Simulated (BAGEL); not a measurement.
# RI-MP2/6-31G(d) (density fitting with cc-pvqz-jkfit, spherical functions) run of BPH3F3 (SMILES [BH3-][P+](F)(F)F)

What is the energy change on altering one bond length of BPH3F3 at RI-MP2/6-31G* (density fitting with cc-pvqz-jkfit, spherical functions)? 

The calculation is run with BAGEL 1.2.2.

### Step 1. Starting point

The species is BPH3F3 (8 atoms), meant as a singlet with charge 0. SMILES: `[BH3-][P+](F)(F)F`. The coordinates come from a PBE0-D4/def2-TZVP relaxation.

Bond lengths: B1–P2 1.835 Å, P2–F3 1.542 Å, P2–F4 1.542 Å, P2–F5 1.542 Å, B1–H6 1.207 Å, B1–H7 1.207 Å, B1–H8 1.207 Å. Some angles: B1–P2–F3 117.7°, B1–P2–F4 117.7°, B1–P2–F5 117.7°, F3–P2–F4 100.1°, F3–P2–F5 100.1°, F4–P2–F5 100.1°, P2–B1–H6 102.9°, P2–B1–H7 102.9°, P2–B1–H8 102.9°, H6–B1–H7 115.1°.

### Step 2. The energy at RI-MP2/6-31G(d) (density fitting with cc-pvqz-jkfit, spherical functions)

The input, input.json:

```json
{ "bagel": [

{
  "title": "molecule",
  "basis": "6-31gs.json",
  "df_basis": "cc-pvqz-jkfit",
  "angstrom": true,
  "geometry": [
    { "atom": "B", "xyz": [   -0.079940,    0.958130,    0.502960 ] },
    { "atom": "P", "xyz": [    0.055250,   -0.662160,   -0.347680 ] },
    { "atom": "F", "xyz": [    0.301370,   -1.910790,    0.523410 ] },
    { "atom": "F", "xyz": [   -1.155920,   -1.141880,   -1.173150 ] },
    { "atom": "F", "xyz": [    1.178770,   -0.833130,   -1.390240 ] },
    { "atom": "H", "xyz": [   -1.022770,    0.798330,    1.239980 ] },
    { "atom": "H", "xyz": [   -0.266070,    1.727350,   -0.408780 ] },
    { "atom": "H", "xyz": [    0.989320,    1.064150,    1.053500 ] }
  ]
},
{
  "title": "hf"
},
{
  "title": "mp2",
  "ncore": 9
}

]}
```

The basis set 6-31G* is read from a file made from the Basis Set Exchange's data (not shown).

Started as:

```sh
BAGEL_NUM_THREADS=1 BAGEL input.json > input.out
```

The log of the run:

```text
* using 1 threads per process

  ===============================================================
  ===============================================================

  *** Geometry ***

  { "atom" : "B", "xyz" : [     -0.151065,      1.810603,      0.950457 ] },
  { "atom" : "P", "xyz" : [      0.104407,     -1.251301,     -0.657020 ] },
  { "atom" : "F", "xyz" : [      0.569507,     -3.610870,      0.989102 ] },
  { "atom" : "F", "xyz" : [     -2.184372,     -2.157840,     -2.216932 ] },
  { "atom" : "F", "xyz" : [      2.227552,     -1.574388,     -2.627173 ] },
  { "atom" : "H", "xyz" : [     -1.932755,      1.508625,      2.343223 ] },
  { "atom" : "H", "xyz" : [     -0.502799,      3.264218,     -0.772482 ] },
  { "atom" : "H", "xyz" : [      1.869544,      2.010952,      1.990826 ] },

  Number of auxiliary basis functions:      725

  Since a DF basis is specified, we compute 2- and 3-index integrals:
    o Being stored without compression. Storage requirement is 0.037 GB

  Number of basis functions:       80
  Number of electrons      :       50

    * METHOD: MOLECULE                             0.58

  *** RHF ***

  === Nuclear Repulsion ===
   269.8580795941

      * DIIS with orbital gradients will be used.

  === RHF iteration (6-31gs.json) ===
      0       -665.29292621          0.02196555           0.13
      1       -665.45104968          0.01353100           0.12
      2       -665.52689209          0.00117410           0.12
      3       -665.52808950          0.00027586           0.13
      4       -665.52816531          0.00006386           0.13
      5       -665.52817008          0.00000977           0.12
      6       -665.52817019          0.00000275           0.13
      7       -665.52817019          0.00000076           0.13
      8       -665.52817019          0.00000019           0.13
      9       -665.52817019          0.00000007           0.13
     10       -665.52817019          0.00000002           0.13
     11       -665.52817019          0.00000001           0.13
    * SCF iteration converged.

    * Permanent dipole moment:
           (   -0.058030,     0.695431,     0.365206) a.u.

    * METHOD: HF                                   1.75

  *** RHF ***

  === Nuclear Repulsion ===
   269.8580795941

      * DIIS with orbital gradients will be used.

  === RHF iteration (6-31gs.json) ===
      0       -665.52817019          0.00000000           0.12
    * SCF iteration converged.

    * Permanent dipole moment:
           (   -0.058030,     0.695431,     0.365206) a.u.

  === DF-MP2 calculation ===

    * freezing 9 orbitals
    * 3-index integral transformation done
    * assembly done

      MP2 correlation energy:   -0.7141545697      0.08

      MP2 total energy:       -666.2423247636

    * METHOD: MP2                                  0.35

  ===============================================================
```

Wall time 2.8 s (1 thread of Arm Neoverse V1, shared host); peak memory 0.15 GiB.

### Step 3. The distorted shape, same level

The input, mp2.json:

```json
{ "bagel": [

{
  "title": "molecule",
  "basis": "6-31gs.json",
  "df_basis": "cc-pvqz-jkfit",
  "angstrom": true,
  "geometry": [
    { "atom": "B", "xyz": [      -0.641672,       1.043611,       1.024214 ] },
    { "atom": "P", "xyz": [      -0.506482,      -0.576679,       0.173574 ] },
    { "atom": "F", "xyz": [      -0.260362,      -1.825309,       1.044664 ] },
    { "atom": "F", "xyz": [      -1.717652,      -1.056399,      -0.651896 ] },
    { "atom": "F", "xyz": [       1.178770,      -0.833130,      -1.390240 ] },
    { "atom": "H", "xyz": [      -1.584502,       0.883811,       1.761234 ] },
    { "atom": "H", "xyz": [      -0.827802,       1.812831,       0.112474 ] },
    { "atom": "H", "xyz": [       0.427588,       1.149631,       1.574754 ] }
  ]
},

{ "title": "hf" },

{ "title": "mp2", "ncore": 9 }

]}
```

The basis set 6-31G* is read from a file made from the Basis Set Exchange's data (not shown).

Started as:

```sh
BAGEL_NUM_THREADS=1 BAGEL mp2.json > mp2.out
```

The log of the run:

```text
* using 1 threads per process

  ===============================================================
  ===============================================================

  *** Geometry ***

  { "atom" : "B", "xyz" : [     -1.212584,      1.972139,      1.935484 ] },
  { "atom" : "P", "xyz" : [     -0.957112,     -1.089765,      0.328007 ] },
  { "atom" : "F", "xyz" : [     -0.492013,     -3.449334,      1.974129 ] },
  { "atom" : "F", "xyz" : [     -3.245892,     -1.996305,     -1.231905 ] },
  { "atom" : "F", "xyz" : [      2.227552,     -1.574388,     -2.627173 ] },
  { "atom" : "H", "xyz" : [     -2.994275,      1.670161,      3.328250 ] },
  { "atom" : "H", "xyz" : [     -1.564319,      3.425754,      0.212545 ] },
  { "atom" : "H", "xyz" : [      0.808024,      2.172488,      2.975854 ] },

  Number of auxiliary basis functions:      725

  Since a DF basis is specified, we compute 2- and 3-index integrals:
    o Being stored without compression. Storage requirement is 0.037 GB

  Number of basis functions:       80
  Number of electrons      :       50

    * METHOD: MOLECULE                             0.59

  *** RHF ***

  === Nuclear Repulsion ===
   244.5718213901

      * DIIS with orbital gradients will be used.

  === RHF iteration (6-31gs.json) ===
      0       -665.00687475          0.02483996           0.13
      1       -665.10291133          0.02272523           0.13
      2       -665.36263454          0.00266717           0.13
      3       -665.36738903          0.00118628           0.13
      4       -665.36856317          0.00028283           0.13
      5       -665.36871460          0.00010491           0.13
      6       -665.36873687          0.00004337           0.13
      7       -665.36874106          0.00001262           0.13
      8       -665.36874129          0.00000648           0.13
      9       -665.36874131          0.00000253           0.12
     10       -665.36874133          0.00000118           0.12
     11       -665.36874133          0.00000064           0.12
     12       -665.36874133          0.00000031           0.12
     13       -665.36874133          0.00000012           0.12
     14       -665.36874133          0.00000004           0.12
     15       -665.36874133          0.00000002           0.12
     16       -665.36874133          0.00000001           0.11
     17       -665.36874133          0.00000001           0.11
    * SCF iteration converged.

    * Permanent dipole moment:
           (    1.037193,     0.302947,    -0.753476) a.u.

    * METHOD: HF                                   2.46

  *** RHF ***

  === Nuclear Repulsion ===
   244.5718213901

      * DIIS with orbital gradients will be used.

  === RHF iteration (6-31gs.json) ===
      0       -665.36874133          0.00000000           0.12
    * SCF iteration converged.

    * Permanent dipole moment:
           (    1.037193,     0.302947,    -0.753476) a.u.

  === DF-MP2 calculation ===

    * freezing 9 orbitals
    * 3-index integral transformation done
    * assembly done

      MP2 correlation energy:   -0.7468135993      0.08

      MP2 total energy:       -666.1155549293

    * METHOD: MP2                                  0.35

  ===============================================================
```

Wall time 3.6 s (1 thread of Arm Neoverse V1, shared host); peak memory 0.15 GiB.

### Step 4. Results

Level: RI-MP2/6-31G* (density fitting with cc-pvqz-jkfit, spherical functions), 9 core orbitals frozen.

| quantity | value |
| --- | --- |
| first shape: total energy | -666.24232 Eh |
| first shape: correlation energy (9 core orbitals frozen) | -714.2 mEh |
| distorted shape: total energy | -666.11555 Eh |
| distorted shape: correlation energy (9 core orbitals frozen) | -746.8 mEh |
| energy change with the P2–F5 bond stretched from 1.542 to 2.313 Å | 3.450 eV |

In words: With the P2–F5 bond stretched from 1.542 to 2.313 Å the energy rises by 3.45 eV (333 kJ/mol). The first shape isn't relaxed at this level, so the change isn't measured from a minimum.
